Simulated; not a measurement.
# Ba2HfC2: from a guess to a relaxed structure

The task: take a trial cell of Ba2HfC2 to zero force and stress.

Method: DFT PBE, scalar-relativistic, plane waves, PAW.

1 further run of the same task is left out (it didn't finish). Runs told in other sessions of the task aren't counted.

**1. The structure to begin with**

Symmetry: P4/mmm, No. 123, tetragonal system. The conventional cell has a = 4.651 Å, b = 4.651 Å, c = 6.266 Å, α = 90.00°, β = 90.00°, γ = 90.00°. Around Ba (site symmetry mmm) lie 4 C at 2.99 Å and 4 Ba at 3.29 Å. Hf (site symmetry 4/mmm) is surrounded by 8 C at 3.52 Å and 8 Ba at 3.90 Å. C (site symmetry 4mm) has 1 C at 2.49 Å and 4 Ba at 2.99 Å and 4 Hf at 3.52 Å in its first shell of neighbours.

Coordinates:

```cif
data_structure
_symmetry_space_group_name_H-M 'P 1'
_symmetry_Int_Tables_number 1
_cell_length_a 4.6515
_cell_length_b 4.6515
_cell_length_c 6.2656
_cell_angle_alpha 90.000
_cell_angle_beta 90.000
_cell_angle_gamma 90.000
_cell_volume 135.56
loop_
_atom_site_label
_atom_site_type_symbol
_atom_site_fract_x
_atom_site_fract_y
_atom_site_fract_z
_atom_site_occupancy
Ba1 Ba 0.00000 0.50000 0.50000 1
Ba2 Ba 0.50000 0.00000 0.50000 1
Hf1 Hf 0.00000 0.00000 0.00000 1
C1 C 0.50000 0.50000 0.19907 1
C2 C 0.50000 0.50000 0.80093 1
```

Recipe of the guess: species swapped into a database cell of LaMg2Si2 (P4/mmm, No. 123), with Hf on the La sites, Ba on the Mg sites and C on the Si sites. Lengths come from tabulated atomic sizes and are only a guess.

**2. A first look at the guess**

input.yaml

```yaml
crystal:
  lattice:
    - [4.65147747, 0.0, 0.0]
    - [0.0, 4.65147747, 0.0]
    - [0.0, 0.0, 6.26561769]
  atoms:
    - { symbol: Ba, position: [0.0, 0.5, 0.5] }
    - { symbol: Ba, position: [0.5, 0.0, 0.5] }
    - { symbol: Hf, position: [0.0, 0.0, 0.0] }
    - { symbol: C, position: [0.5, 0.5, 0.19906604] }
    - { symbol: C, position: [0.5, 0.5, 0.80093396] }
basis:
  ecutwfc: 420
kpoints:
  mp_grid: { grid: [4, 4, 4] }
hamiltonian:
  xc: pbe
scf:
  occupations: { method: gaussian, width: 0.1 }
  lower_state_search: "off"
output:
  forces: true
  stress: true
  eigenvalues: true
```

Run with:

```
$ dft run input.yaml --threads 1 --pin off --max-ram 2560MiB --backend cpu --events-out ev --progress --plain --runs-dir out
```

The program printed, cut to the lines that bear on the results:

```text
Warning: RAYON_NUM_THREADS=1 ignored (pool sized by the plan → 1); use --threads N
[...]
Pseudopotentials: kind: paw
Pseudopotential: Ba, paw, valence charge 10, recommended cutoff 420 eV (normal), Ba.paw
Pseudopotential: Hf, paw, valence charge 26, recommended cutoff 420 eV (normal), Hf.paw
Pseudopotential: C, paw, valence charge 4, recommended cutoff 420 eV (normal), C.paw
Functional definition: PBE
[...]
Crystal: 5 atoms, lattice volume = 135.564 Å³
Basis set: ecut = 420 eV, 2645 PW (Γ), exchange–correlation on 64×64×90 points (8 copies of the dense FFT grid, shifted against one another)
Bands: 33, of which v1, the nominal top of the filled ones, is band 27 counted from 1 (26 counted from 0)
Symmetry: 16 space group operations
[...]
SCF converged after 9 iterations
Free energy (F): -28112.493517 eV
[...]
E sigma→0 (E₀):  -28112.483600 eV
Entropy (-TS):   -0.019833 eV (-3.967 meV/atom)
Fermi energy:    9.149669 eV
[...]
--- Forces (eV/Å), atoms counted from 1 ---
  atom   1  Ba     0.00000000     0.00000000     0.00000000
  atom   2  Ba     0.00000000    -0.00000000    -0.00000000
  atom   3  Hf    -0.00000000     0.00000000     0.00000000
  atom   4  C     -0.00000000     0.00000000    -1.67448147
  atom   5  C      0.00000000     0.00000000     1.67448147
[...]
--- Stress (GPa, compression-positive) ---
       -6.456116       0.000000      -0.000000
        0.000000      -6.456116      -0.000000
       -0.000000      -0.000000     -10.808266
  P = ⅓ Tr σ = -7.9068 GPa (-79.068 kbar)
--- Band table (eV; the first three rows and the last of 18) ---
[...]
```

Run time: 12 s. Hardware: 1 thread of Arm Neoverse N1, shared host; peak memory 0.4 GiB.

Read-out: pressure -7.9 GPa, largest force 1.67 eV/Å, gap on this mesh none (metal). A guess like this is first relaxed loosely on the coarse mesh.

[end of part 1 of 3]
